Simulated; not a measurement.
**CsCl3: structure types compared**

2 trial structures of CsCl3 are relaxed, then compared.

Computed with an electronic-structure code (DFT PBE, scalar-relativistic, plane waves, PAW, unless a step's input says otherwise).

### Step 1. Starting point

Symmetry: Pm-3m, No. 221, cubic system. Conventional cell: a = 4.937 Å, b = 4.937 Å, c = 4.937 Å, α = 90.00°, β = 90.00°, γ = 90.00°. Around Cs (site symmetry m-3m) lie 12 Cl at 3.49 Å. Around Cl (site symmetry 4/mmm) lie 4 Cs at 3.49 Å and 8 Cl at 3.49 Å.

As a file:

```
Cs Cl
1.0
     4.93737    0.00000    0.00000
     0.00000    4.93737    0.00000
     0.00000    0.00000    4.93737
Cs Cl
1 3
Direct
  0.00000 0.00000 0.00000
  0.00000 0.50000 0.50000
  0.50000 0.00000 0.50000
  0.50000 0.50000 0.00000
```

This is candidate A: Cu3Au (L1_2) type (Pm-3m, No. 221).

### Step 2. Quick check of gap, pressure and forces (candidate A)

Contents of input.yaml:

```yaml
crystal:
  lattice:
    - [4.9373688303, 0.0, 0.0]
    - [0.0, 4.9373688303, 0.0]
    - [0.0, 0.0, 4.9373688303]
  atoms:
    - { symbol: Cs, position: [0.0, 0.0, 0.0] }
    - { symbol: Cl, position: [0.0, 0.5, 0.5] }
    - { symbol: Cl, position: [0.5, 0.0, 0.5] }
    - { symbol: Cl, position: [0.5, 0.5, 0.0] }
basis:
  ecutwfc: 420
kpoints:
  mp_grid: { grid: [4, 4, 4] }
hamiltonian:
  xc: pbe
scf:
  occupations: { method: gaussian, width: 0.1 }
  lower_state_search: "off"
output:
  forces: true
  stress: true
  eigenvalues: true
```

The run is started by

```bash
> dft run input.yaml --threads 1 --pin off --max-ram 2560MiB --backend cpu --events-out ev --progress --plain --runs-dir out
```

The program printed, shortened:

```text
Warning: RAYON_NUM_THREADS=1 ignored (pool sized by the plan → 1); use --threads N
[...]
Pseudopotentials: kind: paw
Pseudopotential: Cs, paw, valence charge 9, recommended cutoff 420 eV (normal), Cs.paw
Pseudopotential: Cl, paw, valence charge 7, recommended cutoff 420 eV (normal), Cl.paw
Functional definition: PBE
[...]
Crystal: 4 atoms, lattice volume = 120.361 Å³
Basis set: ecut = 420 eV, 2373 PW (Γ), exchange–correlation on 72×72×72 points (8 copies of the dense FFT grid, shifted against one another)
Bands: 19, of which v1, the nominal top of the filled ones, is band 15 counted from 1 (14 counted from 0)
Symmetry: 48 space group operations
Space group: Pm-3m (ITA 221), of the structure as read, at distance tolerance 4.9e-5 Å
[...]
E sigma→0 (E₀):  -8911.374132 eV
Entropy (-TS):   -0.056053 eV (-14.013 meV/atom)
Fermi energy:    1.883451 eV
[...]
--- Forces (eV/Å), atoms counted from 1 ---
  atom   1  Cs    -0.00000000    -0.00000000    -0.00000000
  atom   2  Cl     0.00000000     0.00000000     0.00000000
  atom   3  Cl     0.00000000    -0.00000000    -0.00000000
  atom   4  Cl     0.00000000     0.00000000    -0.00000000
[...]
--- Stress (GPa, compression-positive) ---
        0.641914       0.000000       0.000000
        0.000000       0.641914       0.000000
        0.000000       0.000000       0.641914
  P = ⅓ Tr σ = 0.6419 GPa (6.419 kbar)
--- Band table (eV; the first three rows and the last of 10) ---
  k-point 0: bands = ["-16.4917", "-11.4222", "-10.7494", "-10.7494", "-3.4897", "-3.4897", "-3.4897", "0.3003", "0.3003", "0.3003", "1.2015", "1.2015", "1.2015", "2.0782", "2.0782", "2.0782", "8.4419", "8.4419", "8.8913"]
[...]
```

Wall time 3.1 s (1 thread of Arm Neoverse N1, shared host); peak memory 0.33 GiB.

From the probe: pressure 0.6 GPa, largest force 0.00 eV/Å, gap on this mesh none (metal). The gap decides the next run's mesh: 10×10×10 points.

### Step 3. Relaxing cell and atoms (candidate A)

input.yaml, as its differences from that of step 2:

```diff
@@ -13,3 +13,3 @@
 kpoints:
-  mp_grid: { grid: [4, 4, 4] }
+  mp_grid: { grid: [10, 10, 10] }
 hamiltonian:
@@ -18,3 +18,2 @@
   occupations: { method: gaussian, width: 0.1 }
-  lower_state_search: "off"
 output:
@@ -23 +22,10 @@
   eigenvalues: true
+  write_density: true
+  write_potential: true
+  elf: true
+  volumetric_format: npy
+relax:
+  adjacent_minimum: "off"
+  f_tol: 0.01
+  max_steps: 80
+  cell: { stress_tol: 0.05 }
```

The run is started by

```bash
> dft run input.yaml --threads 1 --pin off --max-ram 2560MiB --backend cpu --events-out ev --progress --plain --runs-dir out
```

The program printed:

```text
Warning: RAYON_NUM_THREADS=1 ignored (pool sized by the plan → 1); use --threads N
Engine: dft, aarch64-unknown-linux-gnu
[... 4 set-up lines as earlier in the session ...]
  parameter kappa = 0.804
  parameter beta = 0.06672455060314922
  exchange = pbe_x(kappa = kappa, mu = beta*pi^2/3)
  correlation = pbe_c(beta = beta)
Crystal: 4 atoms, lattice volume = 120.361 Å³
Basis set: ecut = 420 eV, 2373 PW (Γ), exchange–correlation on 72×72×72 points (8 copies of the dense FFT grid, shifted against one another)
Bands: 19, of which v1, the nominal top of the filled ones, is band 15 counted from 1 (14 counted from 0)
[... 2 set-up lines as earlier in the session ...]
k-points: 56 of 1000
Non-local potential: Cs, projectors of the file, l = 0: 3, l = 1: 2, l = 2: 2, l = 3: 2
Non-local potential: Cl, projectors of the file, l = 0: 2, l = 1: 2, l = 2: 2
PAW form: soft (Blöchl's): semilocal exchange-correlation on the pseudo side does not see the compensation charge
PAW one-centre angular grid: Cs, 194 points (default); XC on 64 Gauss nodes
PAW one-centre angular grid: Cl, 110 points (default); XC on 64 Gauss nodes
Initial density: superposition of atomic densities (neutral atoms: chi_scale 0, normalization atom), corrected by the library's trained network
Initial wavefunctions: pseudopotential atomic-orbital guess
Functional: x = pbe(κ = 0.804, μ = 0.2195149727645171), c = pbe(β = 0.06672455060314922)
SCF iter   1: F=—  HF=-8911.394447 eV  |F-HF|=—  |Δ(HF+E_count)|=         —  Δρ=2.92e-3  dr2=7.91e-3  ethr=1.77e-3  ⟨swp⟩=8.4  Hψ=5916  notcnv=0
preconditioner: auto → Kerker (q_TF=auto, 2.164 Å⁻¹)  [metal: Δε(μ)=0.006 eV  Ē_g=11.630 eV  σ=0.100 eV  W_gap=0.03  n_scr=18 (ndim 8)  ℏωp=18.5 eV  f_vac=0.004  D(μ)=12.33/eV (n_scr^D=170)]
SCF iter   2: F=—  HF=-8911.393416 eV  |F-HF|=—  |Δ(HF+E_count)|=   1.03e-3  Δρ=8.61e-4  dr2=1.31e-3  ethr=2.64e-5  ⟨swp⟩=2.1  Hψ=1954  notcnv=0
SCF iter   3: F=—  HF=-8911.393317 eV  |F-HF|=—  |Δ(HF+E_count)|=   9.86e-5  Δρ=3.00e-4  dr2=2.14e-4  ethr=4.38e-6  ⟨swp⟩=2.4  Hψ=1857  notcnv=0
SCF iter   4: F=—  HF=-8911.393373 eV  |F-HF|=—  |Δ(HF+E_count)|=   5.60e-5  Δρ=7.97e-5  dr2=2.34e-5  ethr=7.14e-7  ⟨swp⟩=2.3  Hψ=1820  notcnv=0
SCF iter   5: F=—  HF=-8911.393363 eV  |F-HF|=—  |Δ(HF+E_count)|=   1.05e-5  Δρ=6.26e-5  dr2=2.57e-6  ethr=7.80e-8  ⟨swp⟩=2.7  Hψ=2043  notcnv=0
SCF iter   6: F=—  HF=-8911.393364 eV  |F-HF|=—  |Δ(HF+E_count)|=   1.07e-6  Δρ=1.18e-5  dr2=3.75e-7  ethr=8.57e-9  ⟨swp⟩=2.6  Hψ=1844  notcnv=0
SCF iter   7: F=-8911.393364 eV  HF=-8911.393364 eV  |F-HF|=3.96e-8  |Δ(HF+E_count)|=   2.18e-7  Δρ=2.85e-6  dr2=1.55e-8  ethr=3.33e-10  ⟨swp⟩=9.9  Hψ=8342  notcnv=0
SCF 1 converged in 7 iterations: F = -8911.393364 eV  dr2 = 1.55e-8
relax step   1: F+E_penalty+E_count = -8911.39336394 eV  Δ(F+E_penalty+E_count) = +0.000e0 eV  max|allowed force component| = 7.954e-30 eV/Å  Δτ_max = 0.0000 Å  P = +0.671 GPa  Ω = 120.361 Å³  (7 SCF iters, dr2 threshold 1.00e-7 eV, accepted)
Crystal: 4 atoms, lattice volume = 122.519 Å³
Initial density: handed on by an earlier stage of this run
Initial wavefunctions: those handed on with the density
iter 1 solved again at ethr=6.17e-6 eV; its pass at ethr=3.10e-3 eV (dr2=1.85e-3 eV) is discarded
SCF iter   1: F=—  HF=-8911.401011 eV  |F-HF|=—  |Δ(HF+E_count)|=         —  Δρ=8.83e-4  dr2=1.65e-3  ethr=6.17e-6  ⟨swp⟩=2.0  Hψ=6324  notcnv=0
preconditioner: auto → Kerker (q_TF=auto, 2.158 Å⁻¹)  [metal: Δε(μ)=0.005 eV  Ē_g=11.618 eV  σ=0.100 eV  W_gap=0.03  n_scr=18 (ndim 8)  ℏωp=18.4 eV  f_vac=0.004  D(μ)=13.35/eV (n_scr^D=178)]
SCF iter   2: F=—  HF=-8911.400678 eV  |F-HF|=—  |Δ(HF+E_count)|=   3.33e-4  Δρ=3.27e-4  dr2=5.80e-4  ethr=5.48e-6  ⟨swp⟩=1.0  Hψ=1064  notcnv=0
SCF iter   3: F=—  HF=-8911.400500 eV  |F-HF|=—  |Δ(HF+E_count)|=   1.78e-4  Δρ=1.87e-4  dr2=1.81e-4  ethr=1.93e-6  ⟨swp⟩=1.0  Hψ=1064  notcnv=0
SCF iter   4: F=—  HF=-8911.400426 eV  |F-HF|=—  |Δ(HF+E_count)|=   7.42e-5  Δρ=6.37e-5  dr2=6.48e-6  ethr=6.02e-7  ⟨swp⟩=2.1  Hψ=1520  notcnv=0
SCF iter   5: F=—  HF=-8911.400433 eV  |F-HF|=—  |Δ(HF+E_count)|=   7.20e-6  Δρ=1.80e-5  dr2=4.73e-7  ethr=2.16e-8  ⟨swp⟩=2.2  Hψ=1831  notcnv=0
SCF iter   6: F=-8911.400434 eV  HF=-8911.400434 eV  |F-HF|=8.75e-8  |Δ(HF+E_count)|=   9.52e-7  Δρ=4.66e-6  dr2=6.23e-8  ethr=1.33e-9  ⟨swp⟩=10.6  Hψ=8467  notcnv=0
SCF 2 converged in 6 iterations: F = -8911.400434 eV  dr2 = 6.23e-8
relax step   2: F+E_penalty+E_count = -8911.40043381 eV  Δ(F+E_penalty+E_count) = -7.070e-3 eV  max|allowed force component| = 3.476e-30 eV/Å  Δτ_max = 0.0000 Å  P = +0.386 GPa  Ω = 122.519 Å³  energy of the carried Pulay correction = -1.067e-5 eV  (6 SCF iters, dr2 threshold 4.00e-7 eV, accepted)
Crystal: 4 atoms, lattice volume = 125.562 Å³
Basis set: ecut = 420 eV, 2517 PW (Γ), exchange–correlation on 72×72×72 points (8 copies of the dense FFT grid, shifted against one another)
iter 1 solved again at ethr=1.09e-5 eV; its pass at ethr=3.10e-3 eV (dr2=3.28e-3 eV) is discarded
SCF iter   1: F=—  HF=-8911.405442 eV  |F-HF|=—  |Δ(HF+E_count)|=         —  Δρ=1.23e-3  dr2=3.26e-3  ethr=1.09e-5  ⟨swp⟩=1.0  Hψ=6359  notcnv=0
preconditioner: auto → Kerker (q_TF=auto, 2.149 Å⁻¹)  [metal: Δε(μ)=0.005 eV  Ē_g=10.638 eV  σ=0.100 eV  W_gap=0.03  n_scr=18 (ndim 8)  ℏωp=17.5 eV  f_vac=0.006  D(μ)=14.02/eV (n_scr^D=178)]
SCF iter   2: F=—  HF=-8911.404782 eV  |F-HF|=—  |Δ(HF+E_count)|=   6.60e-4  Δρ=4.47e-4  dr2=1.13e-3  ethr=1.09e-5  ⟨swp⟩=1.0  Hψ=1064  notcnv=0
SCF iter   3: F=—  HF=-8911.404438 eV  |F-HF|=—  |Δ(HF+E_count)|=   3.44e-4  Δρ=2.62e-4  dr2=3.72e-4  ethr=3.77e-6  ⟨swp⟩=1.0  Hψ=1064  notcnv=0
SCF iter   4: F=—  HF=-8911.404292 eV  |F-HF|=—  |Δ(HF+E_count)|=   1.46e-4  Δρ=9.07e-5  dr2=1.44e-5  ethr=1.24e-6  ⟨swp⟩=2.1  Hψ=1530  notcnv=0
SCF iter   5: F=—  HF=-8911.404307 eV  |F-HF|=—  |Δ(HF+E_count)|=   1.48e-5  Δρ=2.55e-5  dr2=1.01e-6  ethr=4.81e-8  ⟨swp⟩=2.1  Hψ=1814  notcnv=0
SCF iter   6: F=-8911.404309 eV  HF=-8911.404309 eV  |F-HF|=1.80e-7  |Δ(HF+E_count)|=   2.11e-6  Δρ=6.58e-6  dr2=1.29e-7  ethr=1.24e-9  ⟨swp⟩=11.2  Hψ=8742  notcnv=0
SCF 3 converged in 6 iterations: F = -8911.404309 eV  dr2 = 1.29e-7
relax step   3: F+E_penalty+E_count = -8911.40430903 eV  Δ(F+E_penalty+E_count) = -3.875e-3 eV  max|allowed force component| = 2.712e-30 eV/Å  Δτ_max = 0.0000 Å  P = +0.033 GPa  Ω = 125.562 Å³  energy of the carried Pulay correction = -2.540e-5 eV  (6 SCF iters, dr2 threshold 3.72e-7 eV, accepted)
Initial wavefunctions: pseudopotential atomic-orbital guess (no wavefunctions were taken with the density)
iter 1 solved again at ethr=4.43e-7 eV; its pass at ethr=3.10e-3 eV (dr2=1.33e-4 eV) is discarded
SCF iter   1: F=—  HF=-8911.404339 eV  |F-HF|=—  |Δ(HF+E_count)|=         —  Δρ=2.12e-5  dr2=1.60e-7  ethr=4.43e-7  ⟨swp⟩=3.1  Hψ=8750  notcnv=0
eigensolver tolerance schedule: the retry pair's looser diagonalisation over-reported the residual by 831.51 of it (diagonalisation noise at 0.13 of the residual, at the tolerance the schedule requests for it); recorded, not acted on — ethr = c·dr2/N_el stays at c = 1.0e-1
preconditioner: auto → Kerker (q_TF=auto, 2.149 Å⁻¹)  [metal: Δε(μ)=0.002 eV  Ē_g=10.626 eV  σ=0.100 eV  W_gap=0.01  n_scr=18 (ndim 8)  ℏωp=17.5 eV  f_vac=0.005  D(μ)=13.80/eV (n_scr^D=178)]
SCF iter   2: F=—  HF=-8911.404345 eV  |F-HF|=—  |Δ(HF+E_count)|=   5.66e-6  Δρ=1.15e-5  dr2=7.97e-8  ethr=5.32e-10  ⟨swp⟩=2.4  Hψ=1911  notcnv=0
SCF iter   3: F=—  HF=-8911.404347 eV  |F-HF|=—  |Δ(HF+E_count)|=   2.51e-6  Δρ=2.60e-6  dr2=9.73e-9  ethr=2.66e-10  ⟨swp⟩=2.1  Hψ=1784  notcnv=0
SCF iter   4: F=—  HF=-8911.404347 eV  |F-HF|=—  |Δ(HF+E_count)|=   8.94e-8  Δρ=1.18e-6  dr2=1.46e-9  ethr=3.24e-11  ⟨swp⟩=2.7  Hψ=1999  notcnv=0
SCF iter   5: F=—  HF=-8911.404347 eV  |F-HF|=—  |Δ(HF+E_count)|=   1.65e-8  Δρ=2.63e-7  dr2=2.92e-10  ethr=4.88e-12  ⟨swp⟩=2.5  Hψ=1792  notcnv=0
SCF iter   6: F=-8911.404347 eV  HF=-8911.404347 eV  |F-HF|=1.09e-11  |Δ(HF+E_count)|=  1.64e-11  Δρ=1.09e-7  dr2=3.16e-11  ethr=1.00e-12  ⟨swp⟩=4.6  Hψ=6245  notcnv=0
SCF 4 converged in 6 iterations: F = -8911.404347 eV  dr2 = 3.16e-11
relax step   4: F+E_penalty+E_count = -8911.40434729 eV  Δ(F+E_penalty+E_count) = -3.826e-5 eV  max|allowed force component| = 1.381e-30 eV/Å  Δτ_max = 0.0000 Å  P = +0.034 GPa  Ω = 125.562 Å³  stress off target by 3.43e-2 GPa  SCF on the basis re-selected at this cell (its energy is not comparable with the rows above)  (6 SCF iters)
basis re-selected at this cell: Δ(F+E_penalty+E_count) = -3.826e-5 eV, ΔP = +0.001 GPa vs the last step (what re-selecting the basis moved, of the pressure what is left beyond the Pulay correction that the steps carried, after the strain that the cell walked since its last selection, with what the two solves' SCF thresholds leave and, on support functions, any second-order correction that the steps lacked; it is no measure of the basis error at this ecutwfc). This SCF's stress stands 3.43e-2 GPa from its target on what of the cell is left free (relax.cell.stress_tol is 5.00e-2 GPa) and its largest allowed force component is 1.38e-30 eV/Å (relax.f_tol is 1.00e-2 eV/Å): within both
SCF converged after 6 iterations
Free energy (F): -8911.404347 eV
Harris-Foulkes:  -8911.404347 eV  (|F-HF|=1.09e-11)
Internal energy: -8911.335331 eV  (E = F + TS)
E sigma→0 (E₀):  -8911.369839 eV
Entropy (-TS):   -0.069016 eV (-17.254 meV/atom)
Fermi energy:    1.481056 eV
--- Per-component energies (eV) ---
  E_band       = -115.580262
  E_kinetic    = 620.060404
  E_local      = -883.582789  (includes V_loc(G=0)·N_el)
  E_nonlocal   = 115.915265
  E_hartree    = 264.920362
  E_xc         = -492.069920
  E_vxc        = -487.526995  (∫ρ·V_xc dr)
  E_paw        = -7043.615435  (= ΣΔE_a)
  E_vpaw       = -10.287091  (= ΣTr[D̂ρ^β])
  E_aug_tail   = 0.000275  (compensation charges beyond the density's cutoff)
  E_ewald      = -1492.963492
  E_smearing   = -0.069016  (= −TS)
  E_closure    = 0.000000  (closes the sum)
  Σ components = -8911.404347   (vs F -8911.404347, Δ=0.00e0)
--- Forces (eV/Å), atoms counted from 1 ---
  atom   1  Cs    -0.00000000    -0.00000000     0.00000000
  atom   2  Cl     0.00000000     0.00000000     0.00000000
  atom   3  Cl     0.00000000     0.00000000    -0.00000000
  atom   4  Cl    -0.00000000    -0.00000000     0.00000000
  max |Σ_I F_I| component: 7.89e-31 eV/Å
--- Stress (GPa, compression-positive) ---
        0.034286       0.000000       0.000000
        0.000000       0.034286      -0.000000
        0.000000      -0.000000       0.034286
  P = ⅓ Tr σ = 0.0343 GPa (0.343 kbar)
--- Band table (eV; the first three rows and the last of 56) ---
  k-point 0: bands = ["-16.9185", "-11.7129", "-11.1053", "-11.1053", "-3.8766", "-3.8766", "-3.8766", "-0.0217", "-0.0217", "-0.0217", "0.8566", "0.8566", "0.8566", "1.6515", "1.6515", "1.6515", "8.1075", "8.1075", "8.3205"]
  k-point 1: bands = ["-16.9168", "-11.7044", "-11.1217", "-11.1045", "-3.8674", "-3.8674", "-3.8611", "-0.0201", "-0.0201", "-0.0161", "0.8310", "0.8387", "0.8387", "1.5677", "1.6263", "1.6263", "8.2156", "8.2204", "8.4758"]
  k-point 2: bands = ["-16.9123", "-11.6797", "-11.1667", "-11.1023", "-3.8430", "-3.8430", "-3.8205", "-0.0206", "-0.0206", "0.0087", "0.7655", "0.8004", "0.8004", "1.3459", "1.5573", "1.5573", "8.5142", "8.5331", "8.9165"]
  k-point 55: bands = ["-16.8778", "-11.3167", "-11.3167", "-11.3167", "-4.1176", "-4.1176", "-4.1176", "-0.9331", "0.3252", "0.3252", "0.3252", "1.5211", "1.5211", "1.5211", "1.5695", "1.5695", "9.3192", "9.3192", "9.3192"]
--- Relaxed structure (3 steps of the walk, 3 accepted, 1 SCFs on fresh bases) ---
  F+E_penalty+E_count = -8911.40434729 eV   max|allowed force component| = 1.381e-30 eV/Å   (the final SCF, on the basis selected at the relaxed cell)
  cell:  # Å, volume = 125.5624 Å³
    - [5.0074872552391785, -2.3793259521283975e-33, -2.8888949165808534e-34]
    - [-1.8657446336251347e-33, 5.0074872552391785, 3.209883240645393e-35]
    - [2.246918268451775e-34, 3.209883240645393e-35, 5.0074872552391785]
  atoms:
    - { symbol: Cs, position: [6.094876930574704e-36, -5.142552410200643e-37, -2.0316256434479116e-37] }
    - { symbol: Cl, position: [-4.063251287365062e-37, 0.5, 0.5] }
    - { symbol: Cl, position: [0.5, -3.1109267656438117e-37, 0.5] }
    - { symbol: Cl, position: [0.5, 0.5, -2.0316256435070374e-37] }
```

It took 66 s on 1 thread of Arm Neoverse N1, shared host; peak memory 0.43 GiB.

The steps of the relaxation:

```csv
step,E - E(step 1) (eV/cell),largest force component (eV/Å),pressure (GPa),volume (Å³)
1,0.0000,0.0000,0.67,120.36
2,-0.0071,0.0000,0.39,122.52
3,-0.0109,0.0000,0.03,125.56
4,-0.0110,0.0000,0.03,125.56
```

Step 1 is the start. Step 4 repeats the geometry before it on a plane-wave basis chosen anew for that cell, so its energy need not be comparable with the rows above.

|  | before | after | change |
| --- | --- | --- | --- |
| a (Å) | 4.937 | 5.007 | +1.4 % |
| b (Å) | 4.937 | 5.007 | +1.4 % |
| c (Å) | 4.937 | 5.007 | +1.4 % |
| volume (Å³/atom) | 30.09 | 31.39 | +4.3 % |
| shortest distance (Å) | 3.491 | 3.541 | +1.4 % |
| space group (0.01 Å) | Pm-3m | Pm-3m | same |

Forces and stress were held to the start's 48 operations: a distortion of lower symmetry was not tested.

Density in a lattice plane of the grid's cell (edges 5.01 and 5.01 Å, at 1.000 of the third edge), which holds Cs and Cl.

Ten even steps from '0' (-0.25 e/Å³) to '9' (1.73 e/Å³):
```
235664211111111111246653
566653211111111111235666
666532211111111111223566
544322111111111111122344
222211111122222111111222
111111112233433221111111
111111123457775432111111
111111224699999642211111
111111235897579853211111
111111236993039963211111
111111235897579853211111
111111224699999642211111
111111123457775432111111
111111112233433221111111
222211111122222111111222
544322111111111111122344
666532211111111111223566
566653211111111111235666
235664211111111111246653
024664221111111112246642
```
Columns run along the first of these edges and rows up along the second, over one cell in 24 and 20 even steps from the bottom left corner. Atoms in the plane (fractional): Cs at (0.00, 1.00), Cl at (0.50, 0.50).

ELF in the same plane.

Ten even steps from ' ' (0.00) to '@' (0.89):
```
  ..==%%@@@@%%++::              ::++%%@@@@%%==..
++**%%@@@@@@##--..              ..--##@@@@@@%%**
@@@@@@@@@@%%==..        ..        ..==%%@@@@@@@@
@@@@@@@@##==..    ..::======::..    ..==##@@@@@@
%%%%%%**--..    ::==**##%%##**==::    ..--**%%%%
++++--::    ..--**%%@@@@@@@@@@%%**--..    ::--++
....      ..--**%%@@@@@@@@@@@@@@%%**--..      ..
          ::**%%@@@@@@@@%%@@@@@@@@%%**::        
        ..==##@@@@@@%%**++**%%@@@@@@##==..      
        ::++%%@@@@@@%%==::==%%@@@@@@%%++::      
        ..==##@@@@@@%%**++**%%@@@@@@##==..      
          ::**%%@@@@@@@@%%@@@@@@@@%%**::        
....      ..--**%%@@@@@@@@@@@@@@%%**--..      ..
++++--::    ..--**%%@@@@@@@@@@%%**--..    ::--++
%%%%%%**--..    ::==**##%%##**==::    ..--**%%%%
@@@@@@@@##==..    ..::======::..    ..==##@@@@@@
@@@@@@@@@@%%==..        ..        ..==%%@@@@@@@@
++**%%@@@@@@##--..              ..--##@@@@@@%%**
  ..==%%@@@@%%++::              ::++%%@@@@%%==..
    ::##@@@@%%**::              ::**%%@@@@##::  
```
Columns run along the first of these edges and rows up along the second, over one cell in 24 and 20 even steps from the bottom left corner. Atoms in the plane (fractional): Cs at (0.00, 1.00), Cl at (0.50, 0.50).

Both are smooth fields of the valence electrons: close to the nuclei they are not physical.

Outside the cores ELF peaks at 0.89 in the shell around Cl, 0.8 Å from Cl.

### Step 4. Variant: eigensolver.kind davidson, lower_state_search off, accuracy high, ecutwfc left out

input.yaml, as its differences from that of step 3:

```diff
@@ -10,4 +10,2 @@
     - { symbol: Cl, position: [0.5, 0.5, 0.0] }
-basis:
-  ecutwfc: 420
 kpoints:
@@ -18,10 +16,8 @@
   occupations: { method: gaussian, width: 0.1 }
+  eigensolver: { kind: davidson }
+  lower_state_search: "off"
 output:
   forces: true
+  eigenvalues: true
   stress: true
-  eigenvalues: true
-  write_density: true
-  write_potential: true
-  elf: true
-  volumetric_format: npy
 relax:
@@ -31 +27,2 @@
   cell: { stress_tol: 0.05 }
+accuracy: high
```

The run is started by

```bash
> dft run input.yaml --threads 1 --pin off --max-ram 2560MiB --backend cpu --events-out ev --progress --plain --runs-dir out
```

The program printed, shortened:

```text
Warning: RAYON_NUM_THREADS=1 ignored (pool sized by the plan → 1); use --threads N
[...]
[... 4 set-up lines as earlier in the session ...]
[...]
Crystal: 4 atoms, lattice volume = 120.361 Å³
[...]
  cell:  # Å, volume = 125.5624 Å³
    - [5.007487028957609, 4.1728482128390106e-33, -2.8888949165808534e-34]
    - [4.1728482128390106e-33, 5.007487028957609, 0.0]
    - [-2.8888949165808534e-34, 0.0, 5.007487028957609]
  atoms:
    - { symbol: Cs, position: [1.4015204675059773e-46, -7.174178053574645e-37, -2.031625643543995e-37] }
    - { symbol: Cl, position: [-6.501202059165071e-36, 0.5, 0.5] }
    - { symbol: Cl, position: [0.5, 2.9839501638282135e-37, 0.5] }
    - { symbol: Cl, position: [0.5, 0.5, -2.031625643543975e-37] }
```

It took 70 s on 1 thread of Arm Neoverse N1, shared host; peak memory 0.42 GiB.

```csv
run,ending,energy change,pressure (GPa),gap (eV),force (eV/Å),cycles,time
step 3,converged,0,0.0,0.00,0.00,-,66 s
variant,converged,0.0 meV/atom,0.0,0.00,0.00,-,70 s
```

The changed input (solver, search for lower states and accuracy level) leaves the energy the same to the digits printed.

(Part 1 of 4 ends here.)
